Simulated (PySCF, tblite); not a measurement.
# C₄H₁₂GeO₂Si: geometry, infrared bands and NMR shifts

Aim: predict the infrared bands and NMR shifts of C₄H₁₂GeO₂Si (`COC(=O)[C@H](C)[GeH2][SiH3]`).

Computed with tblite 0.8.0 and PySCF 2.14.0, with density-fitted response routines of our own, on a single molecule in the gas phase. Atoms are numbered from 0 throughout.

### 1 The molecule as given

20 atoms, charge 0, multiplicity 1; geometry from: force field or distance geometry start.

Bonds of the start (Å): C0–O1 1.42, O1–C2 1.40, C2–O3 1.26, C2–C4 1.47, C4–C5 1.53, C4–Ge6 1.95, Ge6–Si7 2.32, C0–H8 1.10, C0–H9 1.10, C0–H10 1.13, C4–H11 1.12, C5–H12 1.12, C5–H13 1.10, C5–H14 1.10, Ge6–H15 1.55, Ge6–H16 1.54, Si7–H17 1.48, Si7–H18 1.48, Si7–H19 1.47.

### 2 Optimising the geometry with GFN2-xTB

What the job is given:

```
{"job": {"kind": "relax", "xc": "GFN2-xTB", "basis": "xTB"}, "charge": 0, "multiplicity": 1}
C     -2.927900     1.061000     1.314100
O     -1.971500     0.912100     0.273500
C     -1.223200    -0.255500     0.105700
O     -1.471500    -1.188100     0.913300
C     -0.220400    -0.430500    -0.960100
C      0.365600    -1.838300    -0.840500
Ge     1.178800     0.925500    -0.930800
Si     2.959200     0.336800     0.429500
H     -3.256200     0.118300     1.769600
H     -2.610700     1.743800     2.117000
H     -3.857600     1.512200     0.849100
H     -0.662000    -0.392000    -1.989200
H     -0.518800    -2.476600    -0.578500
H      1.080700    -1.929400    -0.009400
H      0.768300    -2.148000    -1.814000
H      1.742900     1.083900    -2.361500
H      0.574500     2.245800    -0.404400
H      4.048000    -0.175000    -0.439400
H      2.561000    -0.653200     1.456600
H      3.435500     1.557900     1.096400
```

Started as:

```bash
OMP_NUM_THREADS=1 python probes_run.py task.json out
```

This one command runs all jobs of the session in turn.

What it wrote:

```text
step      E/eV     max force
  0    -719.84093    4.619
  1    -720.03605    4.303
  2    -720.17330    0.673
  3    -720.22673    0.739
  4    -720.36616    0.660
  5    -720.40495    0.659
  6    -720.49698    0.536
  7    -720.53106    0.414
  8    -720.55207    0.275
  9    -720.56022    0.191
 10    -720.56740    0.173
 11    -720.57328    0.199
 12    -720.58013    0.187
 13    -720.58694    0.242
 14    -720.59385    0.246
 15    -720.60067    0.201
 16    -720.60726    0.241
 17    -720.61313    0.187
 18    -720.61826    0.219
 19    -720.62289    0.205
 20    -720.62741    0.218
 21    -720.63195    0.152
 22    -720.63631    0.221
 23    -720.64028    0.232
 24    -720.64353    0.161
 25    -720.64581    0.106
 26    -720.64733    0.095
 27    -720.64864    0.098
 28    -720.65002    0.106
 29    -720.65134    0.083
 30    -720.65240    0.074
 31    -720.65331    0.074
 32    -720.65433    0.091
 33    -720.65557    0.095
 34    -720.65691    0.090
 35    -720.65811    0.092
 36    -720.65914    0.068
 37    -720.66023    0.097
 38    -720.66156    0.098
 39    -720.66305    0.093
 40    -720.66461    0.099
 41    -720.66635    0.116
 42    -720.66867    0.138
 43    -720.67213    0.157
 44    -720.67689    0.166
 45    -720.68159    0.149
 46    -720.68519    0.107
 47    -720.68184    0.748
 48    -720.68847    0.178
 49    -720.69008    0.083
 50    -720.69221    0.102
 51    -720.69449    0.197
 52    -720.69567    0.136
 53    -720.69720    0.091
 54    -720.69857    0.070
 55    -720.70006    0.081
 56    -720.70114    0.110
 57    -720.70187    0.115
 58    -720.70272    0.061
 59    -720.70363    0.081
 60    -720.70465    0.110
 61    -720.70570    0.094
 62    -720.70647    0.059
 63    -720.70714    0.070
 64    -720.70787    0.075
 65    -720.70875    0.104
 66    -720.70966    0.092
 67    -720.71064    0.135
 68    -720.71165    0.077
 69    -720.71290    0.083
 70    -720.71354    0.079
 71    -720.71431    0.068
 72    -720.71492    0.066
 73    -720.71569    0.085
 74    -720.71656    0.101
 75    -720.71755    0.081
 76    -720.71858    0.087
 77    -720.71971    0.083
 78    -720.72092    0.104
 79    -720.72202    0.096
 80    -720.72265    0.185
 81    -720.72344    0.057
 82    -720.72396    0.046
 83    -720.72445    0.046
 84    -720.72475    0.044
 85    -720.72517    0.050
 86    -720.72558    0.049
 87    -720.72609    0.053
 88    -720.72658    0.050
 89    -720.72699    0.045
 90    -720.72732    0.030
 91    -720.72756    0.034
 92    -720.72771    0.028
 93    -720.72779    0.025
 94    -720.72786    0.018
 95    -720.72794    0.020
 96    -720.72805    0.028
 97    -720.72819    0.029
 98    -720.72833    0.028
 99    -720.72846    0.024
100    -720.72856    0.022
101    -720.72865    0.023
102    -720.72873    0.020
103    -720.72878    0.013
104    -720.72881    0.011
105    -720.72884    0.011
106    -720.72888    0.013
107    -720.72894    0.019
108    -720.72903    0.023
109    -720.72913    0.022
110    -720.72920    0.019
111    -720.72924    0.020
112    -720.72929    0.021
113    -720.72938    0.021
114    -720.72949    0.023
115    -720.72959    0.020
116    -720.72967    0.021
117    -720.72975    0.020
118    -720.72984    0.029
119    -720.72995    0.028
120    -720.73005    0.022
121    -720.73013    0.025
122    -720.73021    0.024
123    -720.73030    0.022
124    -720.73038    0.020
125    -720.73042    0.013
126    -720.73044    0.007
```

Relaxation path: (not every step is listed)

```csv
step,energy from step 0 (eV),largest force (eV/Å)
0,0.0000,4.6186
1,-0.1951,4.3034
2,-0.3324,0.6733
3,-0.3858,0.7394
4,-0.5252,0.6604
5,-0.5640,0.6589
6,-0.6561,0.5356
7,-0.6901,0.4144
8,-0.7111,0.2752
19,-0.7820,0.2050
30,-0.8115,0.0744
41,-0.8254,0.1160
52,-0.8547,0.1362
63,-0.8662,0.0699
74,-0.8756,0.1011
85,-0.8842,0.0502
96,-0.8871,0.0276
107,-0.8880,0.0187
118,-0.8889,0.0293
121,-0.8892,0.0247
122,-0.8893,0.0237
123,-0.8894,0.0220
124,-0.8895,0.0196
125,-0.8895,0.0134
126,-0.8895,0.0071
```

Close pairs (by a distance rule), those that changed most:

```csv
bond,before (Å),after (Å),change (Å)
C4–Ge6,1.949,2.016,+0.067
O1–C2,1.397,1.344,-0.053
C2–O3,1.258,1.209,-0.049
C0–H10,1.133,1.087,-0.046
Ge6–Si7,2.317,2.352,+0.035
C5–H12,1.122,1.089,-0.032
C4–H11,1.121,1.090,-0.031
Ge6–H16,1.544,1.518,-0.027
```

The final coordinates are the input of the step that follows.

### 3 Harmonic vibrations with GFN2-xTB

What the job is given:

```
{"job": {"kind": "ir", "xc": "GFN2-xTB", "basis": "xTB"}, "charge": 0, "multiplicity": 1}
C     -2.724245     0.984060     1.297431
O     -2.087157     0.560052     0.102346
C     -1.018123    -0.240033     0.254436
O     -0.611543    -0.596792     1.336121
C     -0.344471    -0.502823    -1.034420
C      0.236305    -1.903462    -1.133616
Ge     1.117115     0.882688    -0.940358
Si     2.717636     0.425692     0.721528
H     -3.052346     0.120366     1.879383
H     -2.036079     1.576525     1.904278
H     -3.576636     1.585289     0.991640
H     -1.028380    -0.286846    -1.854966
H     -0.553396    -2.647435    -1.231852
H      0.809460    -2.130931    -0.236211
H      0.893287    -1.980712    -1.999643
H      1.638783     0.927815    -2.369677
H      0.391970     2.212296    -0.844832
H      3.807928    -0.342064     0.112679
H      2.145348    -0.324348     1.830472
H      3.269395     1.691342     1.212225
```

What it wrote:

```text
mode    cm-1     km/mol
  1     -11.1      0.43
  2      25.9      2.04
  3      48.6      0.54
  4      54.3      2.27
  5      80.7      1.29
  6      95.9      0.42
  7     180.3      6.13
  8     184.3      2.94
  9     204.8      3.01
 10     217.6      6.62
 11     301.3     19.49
 12     309.2     34.43
 13     355.4     11.92
 14     416.8      3.22
 15     476.9     22.21
 16     485.5      7.81
 17     537.4      8.99
 18     597.0    110.31
 19     633.3    359.20
 20     679.7     83.08
 21     720.0    196.50
 22     770.9    264.43
 23     779.3    146.07
 24     781.8    230.58
 25     876.7    144.30
 26     884.3     17.35
 27     987.3     27.94
 28    1013.5      8.80
 29    1072.7      8.31
 30    1099.6     26.34
 31    1124.9    123.57
 32    1126.4      1.93
 33    1154.5    117.55
 34    1157.8    161.76
 35    1310.5    113.88
 36    1388.0     11.46
 37    1407.6      3.59
 38    1445.4      6.05
 39    1467.1      3.53
 40    1485.7      3.73
 41    1499.3      6.73
 42    1732.1    284.44
 43    1831.5    443.38
 44    1911.2    550.28
 45    2235.9    194.51
 46    2241.1    337.88
 47    2328.1    201.33
 48    2969.1     21.26
 49    2972.6     18.66
 50    2985.3     17.66
 51    2998.2     32.02
 52    3009.4     44.23
 53    3019.7     19.50
 54    3041.9     12.41
```

The strongest bands and the atoms that carry them (share of the mass-weighted mode):

```csv
cm⁻¹,km/mol,atoms
633,359.2,H16 78 %
771,264.4,"H17 36 %, H18 26 %, H19 23 %"
782,230.6,"H19 38 %, H17 35 %"
1732,284.4,"C2 63 %, O3 34 %"
1832,443.4,"H15 67 %, H16 31 %"
1911,550.3,"H16 67 %, H15 31 %"
2241,337.9,"H19 83 %, H17 13 %"
2328,201.3,H18 97 %
```

### 4 Nuclear shieldings: PBE0/pcSseg-1

Same as in step 3 but for these lines:

```diff
@@ -1,2 +1,2 @@
-{"job": {"kind": "ir", "xc": "GFN2-xTB", "basis": "xTB"}, "charge": 0, "multiplicity": 1}
+{"job": {"kind": "nmr", "xc": "PBE0", "basis": "pcSseg-1"}, "charge": 0, "multiplicity": 1}
 C     -2.724245     0.984060     1.297431
```

Level: GIAO PBE0/pcSseg-1 NMR shielding, non-relativistic, gas phase.

What it wrote:

```text
coarse grid: 74576 points
cycle   1  E = -2675.4113655014  dE =  2.223e-01  |g| = 1.210e+00  |ddm| = 4.009e+00
cycle   2  E = -2675.0856696774  dE =  3.257e-01  |g| = 1.764e+00  |ddm| = 1.867e+00
cycle   3  E = -2675.5663828491  dE = -4.807e-01  |g| = 3.989e-01  |ddm| = 1.434e+00
cycle   4  E = -2675.5932838354  dE = -2.690e-02  |g| = 1.116e-01  |ddm| = 3.199e-01
cycle   5  E = -2675.5951560563  dE = -1.872e-03  |g| = 3.290e-02  |ddm| = 7.927e-02
cycle   6  E = -2675.5953230220  dE = -1.670e-04  |g| = 8.178e-03  |ddm| = 2.279e-02
cycle   7  E = -2675.5953345270  dE = -1.150e-05  |g| = 1.739e-03  |ddm| = 7.783e-03
cycle   8  E = -2675.5953352341  dE = -7.071e-07  |g| = 4.971e-04  |ddm| = 1.915e-03
final grid: 156680 points
cycle   9  E = -2675.5952901308  dE = -8.196e-09  |g| = 7.406e-04  |ddm| = 2.079e-03
cycle  10  E = -2675.5952899452  dE =  1.856e-07  |g| = 1.238e-03  |ddm| = 1.374e-03
cycle  11  E = -2675.5952902375  dE = -2.924e-07  |g| = 1.863e-04  |ddm| = 8.776e-04
cycle  12  E = -2675.5952902443  dE = -6.763e-09  |g| = 1.524e-05  |ddm| = 1.392e-04
cycle  13  E = -2675.5952902443  dE = -4.457e-11  |g| = 6.326e-06  |ddm| = 1.928e-05
converged SCF energy = -2675.5952902443

GIAO shielding tensors (ppm)
atom      isotropic    diamagn.    paramagn.     s11        s22        s33       span
  0 C      133.258     243.940    -110.681    103.558    117.779    178.438     74.881
  1 O      149.023     402.169    -253.146    -26.198    218.863    254.403    280.601
  2 C        1.791     256.766    -254.975    -95.735     29.981     71.128    166.863
  3 O      -78.672     406.171    -484.843   -354.071   -217.213    335.269    689.341
  4 C      154.741     253.201     -98.460    143.890    148.510    171.822     27.932
  5 C      170.963     247.031     -76.068    160.787    164.414    187.687     26.900
  6 Ge    1531.654    2759.207   -1227.554   1399.967   1503.669   1691.325    291.358
  7 Si     463.513     880.126    -416.612    449.438    468.936    472.166     22.727
  8 H       27.754      28.530      -0.776     23.831     25.351     34.080     10.249
  9 H       27.955      30.195      -2.240     23.602     26.600     33.664     10.062
 10 H       28.053      27.993       0.061     24.120     26.136     33.904      9.784
 11 H       29.096      34.396      -5.300     25.021     28.005     34.263      9.241
 12 H       30.238      29.561       0.676     24.821     27.388     38.504     13.683
 13 H       30.008      31.109      -1.101     25.709     30.016     34.301      8.592
 14 H       30.562      30.510       0.053     25.531     29.010     37.146     11.615
 15 H       27.630      30.969      -3.339     21.081     22.506     39.303     18.221
 16 H       27.703      31.569      -3.866     20.550     23.832     38.727     18.177
 17 H       28.046      28.329      -0.283     24.154     25.678     34.305     10.151
 18 H       27.666      28.720      -1.054     22.971     27.432     32.594      9.623
 19 H       28.202      28.236      -0.034     24.264     25.545     34.797     10.532
```

Run time: 1.7 min. Hardware: 1 thread of Arm Neoverse N1, shared host; peak memory 1 GiB.

Shifts follow as δ = σ(reference) − σ, with reference shieldings (ppm) from runs at the same level and on the same kind of geometry: 1H TMS 31.72, 13C TMS 186.9, 29Si TMS 349.2, 17O H2O 336.1, 73Ge GeMe4 1331. The references are single molecules in the gas phase, so shifts against H2O, NH3, PH3, H3PO4 or CFCl3 are not on the usual liquid scales and can be off by tens of ppm. Atoms listed in one row are averaged.

```csv
atoms,environment,σ (ppm),δ (ppm)
C2,ester carbonyl carbon,1.8,185.1
C0,methyl carbon bonded to O,133.3,53.7
C4,"sp3 CH bonded to Ge, α to a carbonyl",154.7,32.2
C5,methyl carbon,171.0,16.0
H15,"hydrogen on a germanium bonded to C, Si",27.63,4.09
H16,"hydrogen on a germanium bonded to C, Si",27.70,4.01
"H8, H9, H10",hydrogen on a methyl carbon bonded to O,27.92,3.80
"H17, H18, H19",hydrogen on a silicon bonded to Ge,27.97,3.75
H11,"hydrogen on an sp3 CH bonded to Ge, α to a carbonyl",29.10,2.62
"H12, H13, H14",hydrogen on a methyl carbon,30.27,1.45
O3,ester carbonyl oxygen,-78.7,414.8
O1,ester alkoxy oxygen,149.0,187.1
Ge6,"germanium bonded to C, Si, 2 H",1532,-201
Si7,"silicon bonded to Ge, 3 H",463.5,-114.4
```

Charges from the same density, by scheme (e):

```csv
atoms,Mulliken,IAO,Hirshfeld,ESP fit
C0,-0.03,-0.21,-0.04,-0.16
O1,-0.47,-0.34,-0.10,-0.41
C2,0.51,0.51,0.20,0.77
O3,-0.43,-0.50,-0.25,-0.56
C4,-0.56,-0.36,-0.10,-0.06
C5,-0.18,-0.41,-0.12,-0.38
Ge6,0.00,0.34,0.24,0.13
Si7,0.37,0.32,0.23,0.27
```

Mayer bond orders: C0–O1 0.88, O1–C2 1.08, C2–O3 1.89, C2–C4 0.93, C4–C5 1.01, C4–Ge6 0.84, Ge6–Si7 0.89.

### 5 Results

| quantity | value |
| --- | --- |
| strongest single infrared mode (GFN2-xTB) | 1911 cm⁻¹, 550 km/mol |
| zero-point energy (GFN2-xTB) | 89.7 kcal/mol |
| 13C shifts against TMS (PBE0/pcSseg-1) | 185.1, 53.7, 32.2, 16.0 ppm |
| 1H shifts against TMS (PBE0/pcSseg-1, means over atoms taken as alike) | 4.09, 4.01, 3.80, 3.75, 2.62, 1.45 ppm |
| 17O shifts against H2O (PBE0/pcSseg-1) | 414.8, 187.1 ppm |
| 73Ge shifts against GeMe4 (PBE0/pcSseg-1) | -201 ppm |
| 29Si shifts against TMS (PBE0/pcSseg-1) | -114.4 ppm |

In words: Over 126 steps the energy fell by 0.890 eV; of the close pairs, C4–Ge6 changed most, 1.949 to 2.016 Å. The lowest mode is slightly imaginary (11i cm⁻¹), a soft motion within the noise of the Hessian, so the minimum is not strictly shown. The strongest single mode, at 1911 cm⁻¹, moves mainly H16. GFN2-xTB is a fitted tight-binding method: band positions and strengths are rough. Its intensities can rank the bands wrongly. The most deshielded carbon is C2 (ester carbonyl carbon), at 185.1 ppm: it is a carbonyl in resonance with an O or N lone pair, the region of acids, esters and amides. At PBE0/pcSseg-1: The widest tensor belongs to O3: span 689 ppm, with a paramagnetic part of -485 ppm. Spin-orbit coupling is left out, which matters for shieldings and couplings at and beside the heavy atoms.
